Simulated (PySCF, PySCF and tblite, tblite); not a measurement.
# C4H13ClS3Si3: conformers and averaged spectra, part 2 of 4

PySCF and tblite. Atoms count from 0. Earlier steps stand in the parts before.

### Step 6. Shieldings, conformer 1: PBE0/pcSseg-1

Job settings and geometry (Å):

```
{"job": {"xc": "PBE0", "basis": "pcSseg-1", "kind": "nmr", "pop": true}, "charge": 0, "multiplicity": 1}
C     -2.703972     1.881497    -1.122814
Si    -1.649882     0.593852    -0.228899
C     -2.490361    -0.249587     1.249407
S     -1.127461    -0.886900    -1.750036
Si    -0.207112    -2.490453    -0.660418
Cl    -1.582303    -3.749720     0.076959
S      0.993061    -1.830087     0.984438
Si     1.741503     0.150416     0.406569
C      2.960875     0.618164     1.772061
C      2.484337     0.055537    -1.338052
S      0.145440     1.617100     0.454226
H     -2.218393     2.225128    -2.030561
H     -3.668925     1.467840    -1.395244
H     -2.867800     2.741465    -0.482958
H     -2.844226     0.492041     1.959308
H     -1.802026    -0.906667     1.776188
H     -3.340915    -0.845390     0.930445
H      0.628735    -3.131539    -1.654060
H      2.500756     0.544042     2.752320
H      3.824248    -0.038259     1.757426
H      3.303123     1.638348     1.637923
H      3.249781    -0.712497    -1.398381
H      1.722620    -0.169318    -2.080669
H      2.937165     1.004752    -1.607623
```

What it wrote:

```text
coarse grid: 23776 points
cycle   1  E = -2682.3630141615  dE =  9.915e-01  |g| = 6.955e-01  |ddm| = 4.721e+00
cycle   2  E = -2682.3324756113  dE =  3.054e-02  |g| = 7.841e-01  |ddm| = 1.548e+00
cycle   3  E = -2682.4889293422  dE = -1.565e-01  |g| = 7.736e-02  |ddm| = 9.497e-01
cycle   4  E = -2682.4905267100  dE = -1.597e-03  |g| = 3.081e-02  |ddm| = 1.630e-01
cycle   5  E = -2682.4907852638  dE = -2.586e-04  |g| = 6.197e-03  |ddm| = 4.642e-02
cycle   6  E = -2682.4907945292  dE = -9.265e-06  |g| = 2.444e-03  |ddm| = 1.086e-02
final grid: 197432 points
cycle   7  E = -2682.5588905316  dE = -4.582e-05  |g| = 1.352e-02  |ddm| = 4.560e-02
cycle   8  E = -2682.5588681246  dE =  2.241e-05  |g| = 1.614e-02  |ddm| = 3.123e-02
cycle   9  E = -2682.5589357531  dE = -6.763e-05  |g| = 5.916e-04  |ddm| = 1.781e-02
cycle  10  E = -2682.5589358191  dE = -6.599e-08  |g| = 2.537e-04  |ddm| = 1.194e-03
cycle  11  E = -2682.5589358372  dE = -1.807e-08  |g| = 5.469e-05  |ddm| = 4.329e-04
cycle  12  E = -2682.5589358379  dE = -7.230e-10  |g| = 1.369e-05  |ddm| = 8.593e-05
converged SCF energy = -2682.5589358379

GIAO shielding tensors (ppm)
atom      isotropic    diamagn.    paramagn.     s11        s22        s33       span
  0 C      180.028     254.706     -74.677    171.161    174.708    194.216     23.054
  1 Si     312.999     882.178    -569.178    293.819    316.363    328.816     34.998
  2 C      175.427     256.446     -81.019    163.551    173.821    188.908     25.357
  3 S      620.670    1063.399    -442.729    549.376    648.667    663.967    114.591
  4 Si     337.037     878.992    -541.955    293.336    343.448    374.327     80.991
  5 Cl     851.327    1148.580    -297.253    750.880    851.746    951.357    200.477
  6 S      646.449    1063.120    -416.671    562.343    615.080    761.925    199.582
  7 Si     310.756     882.034    -571.278    292.107    316.803    323.357     31.250
  8 C      180.655     254.542     -73.888    172.624    174.889    194.450     21.826
  9 C      176.547     256.453     -79.906    162.447    175.165    192.028     29.582
 10 S      655.900    1064.923    -409.023    616.124    637.761    713.815     97.691
 11 H       30.926      31.702      -0.776     26.166     29.398     37.213     11.046
 12 H       31.178      29.077       2.101     26.184     28.550     38.801     12.617
 13 H       31.174      30.280       0.894     26.242     28.692     38.589     12.347
 14 H       31.166      31.071       0.095     26.764     27.815     38.918     12.154
 15 H       30.132      34.360      -4.228     25.389     30.507     34.498      9.109
 16 H       31.202      30.837       0.365     26.648     29.134     37.825     11.177
 17 H       25.445      29.023      -3.578     21.241     23.402     31.693     10.452
 18 H       30.924      31.620      -0.696     26.151     29.513     37.108     10.957
 19 H       31.231      28.996       2.235     26.290     28.495     38.909     12.620
 20 H       31.169      30.069       1.100     26.209     28.636     38.663     12.454
 21 H       31.434      30.609       0.825     27.143     28.374     38.784     11.642
 22 H       30.114      34.277      -4.162     24.005     31.266     35.072     11.067
 23 H       31.309      31.061       0.248     27.075     27.862     38.991     11.916
```

It took 1.8 min on 1 thread of Arm Neoverse V2, shared host; peak memory 1.6 GiB.

This run: HOMO -7.20 eV, LUMO -0.26 eV; dipole 1.50 D.

### Step 7. Shieldings, conformer 2: PBE0/pcSseg-1

Job settings and geometry (Å):

```
{"job": {"xc": "PBE0", "basis": "pcSseg-1", "kind": "nmr", "pop": false}, "charge": 0, "multiplicity": 1}
C      2.222199     1.134076    -0.220908
Si     1.677206    -0.679188    -0.375811
C      2.792907    -1.760683    -1.449850
S      1.738448    -1.591891     1.616062
Si    -0.029024    -0.961841     2.648456
Cl    -1.425859    -2.410064     2.587459
S     -0.798766     0.901238     1.918578
Si    -1.587065     0.490904    -0.082940
C     -3.269470    -0.369412     0.060285
C     -1.644871     2.195662    -0.910737
S     -0.309270    -0.836895    -1.235059
H      1.589416     1.680566     0.474341
H      3.242459     1.193431     0.146063
H      2.180692     1.636862    -1.182577
H      2.891779    -1.339096    -2.444071
H      2.387451    -2.762447    -1.549814
H      3.781109    -1.840958    -1.010180
H      0.378559    -0.660824     3.999532
H     -3.191466    -1.320363     0.580142
H     -3.973187     0.253234     0.604752
H     -3.679963    -0.564394    -0.925392
H     -0.663811     2.659364    -0.954855
H     -2.020616     2.109823    -1.925046
H     -2.300592     2.862660    -0.360872
```

What it wrote:

```text
coarse grid: 23776 points
cycle   1  E = -2682.3623645770  dE =  9.793e-01  |g| = 6.976e-01  |ddm| = 4.714e+00
cycle   2  E = -2682.3322530670  dE =  3.011e-02  |g| = 7.855e-01  |ddm| = 1.528e+00
cycle   3  E = -2682.4891494385  dE = -1.569e-01  |g| = 7.577e-02  |ddm| = 9.270e-01
cycle   4  E = -2682.4906978242  dE = -1.548e-03  |g| = 2.958e-02  |ddm| = 1.555e-01
cycle   5  E = -2682.4909350841  dE = -2.373e-04  |g| = 5.749e-03  |ddm| = 4.402e-02
cycle   6  E = -2682.4909427451  dE = -7.661e-06  |g| = 2.477e-03  |ddm| = 1.060e-02
final grid: 197432 points
cycle   7  E = -2682.5581456106  dE = -4.979e-05  |g| = 1.267e-02  |ddm| = 4.394e-02
cycle   8  E = -2682.5581276234  dE =  1.799e-05  |g| = 1.491e-02  |ddm| = 2.819e-02
cycle   9  E = -2682.5581850646  dE = -5.744e-05  |g| = 6.098e-04  |ddm| = 1.604e-02
cycle  10  E = -2682.5581851383  dE = -7.372e-08  |g| = 2.844e-04  |ddm| = 1.267e-03
cycle  11  E = -2682.5581851624  dE = -2.404e-08  |g| = 4.926e-05  |ddm| = 4.706e-04
cycle  12  E = -2682.5581851630  dE = -6.048e-10  |g| = 1.211e-05  |ddm| = 7.637e-05
converged SCF energy = -2682.5581851630

GIAO shielding tensors (ppm)
atom      isotropic    diamagn.    paramagn.     s11        s22        s33       span
  0 C      176.393     257.488     -81.095    161.866    176.116    191.197     29.331
  1 Si     312.508     881.855    -569.347    297.058    308.258    332.208     35.150
  2 C      180.644     254.489     -73.845    172.503    174.952    194.476     21.973
  3 S      615.136    1061.648    -446.512    526.064    585.466    733.878    207.814
  4 Si     338.339     878.685    -540.346    292.078    351.362    371.577     79.499
  5 Cl     828.289    1149.413    -321.124    702.769    848.040    934.058    231.289
  6 S      639.279    1063.508    -424.229    548.806    648.762    720.269    171.463
  7 Si     315.663     882.188    -566.525    294.809    306.540    345.640     50.831
  8 C      176.473     254.787     -78.313    167.772    170.649    190.999     23.226
  9 C      176.336     255.832     -79.496    166.441    170.390    192.177     25.736
 10 S      661.876    1065.266    -403.390    620.858    644.219    720.552     99.694
 11 H       29.936      35.106      -5.170     24.240     30.523     35.045     10.805
 12 H       31.295      30.648       0.647     26.941     27.903     39.040     12.099
 13 H       31.454      33.070      -1.616     27.244     28.819     38.300     11.055
 14 H       31.226      30.547       0.679     26.292     28.640     38.748     12.456
 15 H       30.861      30.937      -0.076     26.071     29.324     37.187     11.116
 16 H       31.176      28.818       2.358     26.198     28.587     38.743     12.545
 17 H       25.690      27.772      -2.083     21.699     22.585     32.785     11.086
 18 H       30.353      32.395      -2.043     24.271     30.881     35.906     11.636
 19 H       31.200      29.414       1.787     27.137     27.868     38.597     11.460
 20 H       31.153      30.556       0.597     26.433     28.284     38.743     12.310
 21 H       30.991      34.078      -3.087     25.943     31.076     35.956     10.013
 22 H       31.218      31.179       0.040     27.016     28.075     38.563     11.548
 23 H       31.215      30.171       1.044     26.456     28.370     38.819     12.363
```

Run time: 91 s. Hardware: 1 thread of Arm Neoverse V2, shared host; peak memory 1.7 GiB.

This run: HOMO -7.20 eV, LUMO -0.33 eV; dipole 2.61 D.

### Step 8. Shieldings, conformer 3: PBE0/pcSseg-1

Job settings and geometry (Å):

```
{"job": {"xc": "PBE0", "basis": "pcSseg-1", "kind": "nmr", "pop": false}, "charge": 0, "multiplicity": 1}
C      3.056940     0.422584     1.173259
Si     1.660949     0.014726    -0.043596
C      2.183527     0.017935    -1.866220
S      0.961485    -2.023286     0.325895
Si    -0.284981    -1.853975     2.064305
Cl    -0.651149    -3.704444     2.722528
S     -2.157643    -0.908396     1.637476
Si    -1.780168     0.487274    -0.008134
C     -1.789573    -0.481080    -1.642355
C     -3.112935     1.817545     0.141015
S      0.115671     1.500769     0.297681
H      2.716451     0.383309     2.204483
H      3.878395    -0.279134     1.064826
H      3.437959     1.422274     0.990964
H      1.357482    -0.233312    -2.525089
H      2.972901    -0.706970    -2.036499
H      2.553633     0.997244    -2.152030
H      0.410562    -1.072598     3.069393
H     -1.561680     0.167137    -2.483570
H     -1.059996    -1.287478    -1.628478
H     -2.765967    -0.924422    -1.814159
H     -4.099177     1.366678     0.159216
H     -2.989689     2.392601     1.053155
H     -3.064733     2.504782    -0.696510
```

What it wrote:

```text
coarse grid: 23776 points
cycle   1  E = -2682.3611700988  dE =  9.930e-01  |g| = 6.971e-01  |ddm| = 4.713e+00
cycle   2  E = -2682.3295271246  dE =  3.164e-02  |g| = 7.884e-01  |ddm| = 1.551e+00
cycle   3  E = -2682.4878463798  dE = -1.583e-01  |g| = 7.643e-02  |ddm| = 9.436e-01
cycle   4  E = -2682.4894238928  dE = -1.578e-03  |g| = 3.002e-02  |ddm| = 1.559e-01
cycle   5  E = -2682.4896675849  dE = -2.437e-04  |g| = 5.770e-03  |ddm| = 4.363e-02
cycle   6  E = -2682.4896751381  dE = -7.553e-06  |g| = 2.474e-03  |ddm| = 1.073e-02
final grid: 197432 points
cycle   7  E = -2682.5570240886  dE = -4.575e-05  |g| = 1.254e-02  |ddm| = 4.108e-02
cycle   8  E = -2682.5570068053  dE =  1.728e-05  |g| = 1.469e-02  |ddm| = 2.793e-02
cycle   9  E = -2682.5570624000  dE = -5.559e-05  |g| = 6.309e-04  |ddm| = 1.596e-02
cycle  10  E = -2682.5570624798  dE = -7.983e-08  |g| = 2.674e-04  |ddm| = 1.220e-03
cycle  11  E = -2682.5570625012  dE = -2.138e-08  |g| = 4.794e-05  |ddm| = 4.474e-04
cycle  12  E = -2682.5570625018  dE = -5.912e-10  |g| = 1.115e-05  |ddm| = 7.285e-05
converged SCF energy = -2682.5570625018

GIAO shielding tensors (ppm)
atom      isotropic    diamagn.    paramagn.     s11        s22        s33       span
  0 C      178.557     254.748     -76.191    166.266    176.236    193.168     26.903
  1 Si     316.433     882.128    -565.696    298.488    308.377    342.432     43.944
  2 C      177.170     255.822     -78.652    168.418    170.840    192.253     23.835
  3 S      649.049    1063.386    -414.338    591.894    635.639    719.614    127.720
  4 Si     331.892     878.423    -546.532    293.616    339.389    362.669     69.054
  5 Cl     888.664    1147.270    -258.606    800.290    892.264    973.439    173.149
  6 S      619.382    1061.452    -442.070    552.964    619.608    685.573    132.609
  7 Si     309.380     881.865    -572.485    297.753    311.661    318.727     20.974
  8 C      174.691     257.655     -82.964    161.870    172.006    190.197     28.327
  9 C      180.736     254.398     -73.662    172.179    175.363    194.667     22.488
 10 S      665.427    1065.190    -399.764    624.850    644.020    727.411    102.562
 11 H       30.812      32.017      -1.205     26.013     30.387     36.037     10.024
 12 H       31.283      29.270       2.012     26.780     28.268     38.800     12.020
 13 H       31.222      30.369       0.853     26.394     28.549     38.722     12.328
 14 H       31.031      34.090      -3.059     25.926     31.179     35.987     10.062
 15 H       31.182      30.117       1.066     26.445     28.361     38.741     12.296
 16 H       31.210      31.119       0.091     26.977     28.023     38.630     11.653
 17 H       25.395      29.874      -4.479     21.798     24.174     30.213      8.414
 18 H       31.423      33.164      -1.741     27.212     28.829     38.229     11.018
 19 H       29.970      35.147      -5.177     24.750     30.209     34.951     10.201
 20 H       31.166      30.658       0.508     27.002     27.748     38.749     11.746
 21 H       31.176      28.753       2.422     26.147     28.733     38.647     12.500
 22 H       30.901      30.825       0.076     26.204     29.184     37.316     11.112
 23 H       31.248      30.477       0.771     26.316     28.656     38.771     12.455
```

It took 88 s on 1 thread of Arm Neoverse V2, shared host; peak memory 1.8 GiB.

In short: HOMO -7.27 eV, LUMO -0.22 eV; dipole 3.11 D.

### Step 9. Shieldings, conformer 4: PBE0/pcSseg-1

Job settings and geometry (Å):

```
{"job": {"xc": "PBE0", "basis": "pcSseg-1", "kind": "nmr", "pop": false}, "charge": 0, "multiplicity": 1}
C     -2.299800    -1.864491     2.093061
Si    -1.455663    -0.714130     0.853053
C     -2.098488    -0.891198    -0.927105
S     -1.896913     1.296626     1.595707
Si    -0.706418     2.668732     0.469635
Cl    -1.302347     2.722306    -1.464992
S      1.398942     2.328688     0.610528
Si     1.783127     0.300685    -0.116432
C      1.418890     0.210812    -1.979988
C      3.592085    -0.018735     0.329322
S      0.656163    -1.196032     0.977692
H     -1.886093    -1.737547     3.088741
H     -3.364010    -1.659278     2.144970
H     -2.163777    -2.901350     1.804938
H     -3.183790    -0.928054    -0.928499
H     -1.732269    -1.808085    -1.378792
H     -1.801031    -0.061186    -1.561337
H     -0.914968     3.945749     1.106546
H      1.424293    -0.819182    -2.323342
H      0.458144     0.646619    -2.238215
H      2.180029     0.751839    -2.534220
H      3.743693     0.026164     1.403380
H      3.900800    -1.001455    -0.010523
H      4.237668     0.722266    -0.130483
```

What it wrote:

```text
coarse grid: 23776 points
cycle   1  E = -2682.3593600177  dE =  9.775e-01  |g| = 7.019e-01  |ddm| = 4.693e+00
cycle   2  E = -2682.3239834899  dE =  3.538e-02  |g| = 8.005e-01  |ddm| = 1.554e+00
cycle   3  E = -2682.4880344754  dE = -1.641e-01  |g| = 7.842e-02  |ddm| = 9.446e-01
cycle   4  E = -2682.4896709797  dE = -1.637e-03  |g| = 2.951e-02  |ddm| = 1.489e-01
cycle   5  E = -2682.4899041064  dE = -2.331e-04  |g| = 6.435e-03  |ddm| = 4.167e-02
cycle   6  E = -2682.4899143905  dE = -1.028e-05  |g| = 2.335e-03  |ddm| = 1.062e-02
cycle   7  E = -2682.4899157081  dE = -1.318e-06  |g| = 3.129e-04  |ddm| = 3.048e-03
final grid: 197432 points
cycle   8  E = -2682.5574480604  dE = -4.664e-05  |g| = 1.162e-02  |ddm| = 3.939e-02
cycle   9  E = -2682.5574311665  dE =  1.689e-05  |g| = 1.380e-02  |ddm| = 2.659e-02
cycle  10  E = -2682.5574804768  dE = -4.931e-05  |g| = 8.051e-04  |ddm| = 1.594e-02
cycle  11  E = -2682.5574806488  dE = -1.720e-07  |g| = 2.873e-04  |ddm| = 1.645e-03
cycle  12  E = -2682.5574806715  dE = -2.265e-08  |g| = 5.465e-05  |ddm| = 4.028e-04
cycle  13  E = -2682.5574806722  dE = -7.030e-10  |g| = 1.357e-05  |ddm| = 7.822e-05
converged SCF energy = -2682.5574806722

GIAO shielding tensors (ppm)
atom      isotropic    diamagn.    paramagn.     s11        s22        s33       span
  0 C      179.602     254.459     -74.857    169.570    174.435    194.800     25.230
  1 Si     316.975     881.657    -564.682    305.036    308.561    337.328     32.291
  2 C      174.281     257.366     -83.085    161.222    172.245    189.376     28.154
  3 S      633.106    1061.679    -428.572    509.058    623.591    766.670    257.612
  4 Si     338.745     878.740    -539.994    287.929    358.506    369.801     81.871
  5 Cl     822.911    1150.424    -327.513    685.114    850.750    932.868    247.754
  6 S      633.121    1061.700    -428.579    509.127    623.547    766.690    257.562
  7 Si     317.016     881.665    -564.648    305.091    308.585    337.373     32.282
  8 C      174.299     257.380     -83.081    161.231    172.272    189.394     28.163
  9 C      179.600     254.485     -74.885    169.574    174.434    194.792     25.219
 10 S      654.916    1064.815    -409.899    610.988    632.930    720.832    109.844
 11 H       30.860      30.738       0.122     26.173     29.075     37.333     11.160
 12 H       31.219      28.957       2.261     26.268     28.644     38.744     12.475
 13 H       31.214      30.467       0.747     26.426     28.652     38.564     12.139
 14 H       31.100      30.531       0.569     26.969     27.873     38.458     11.489
 15 H       31.282      33.324      -2.042     27.289     28.676     37.881     10.592
 16 H       30.330      35.246      -4.917     25.615     29.372     36.001     10.387
 17 H       25.708      27.387      -1.679     22.069     22.116     32.940     10.871
 18 H       31.283      33.336      -2.052     27.290     28.679     37.881     10.591
 19 H       30.329      35.245      -4.916     25.612     29.374     36.001     10.389
 20 H       31.101      30.567       0.533     26.966     27.874     38.462     11.496
 21 H       30.861      30.752       0.109     26.175     29.078     37.331     11.157
 22 H       31.215      30.488       0.727     26.427     28.652     38.565     12.139
 23 H       31.220      28.999       2.220     26.270     28.645     38.744     12.474
```

It took 1.8 min on 1 thread of Arm Neoverse V2, shared host; peak memory 1.7 GiB.

In short: HOMO -7.39 eV, LUMO -0.25 eV; dipole 2.50 D.

[end of part 2 of 4]
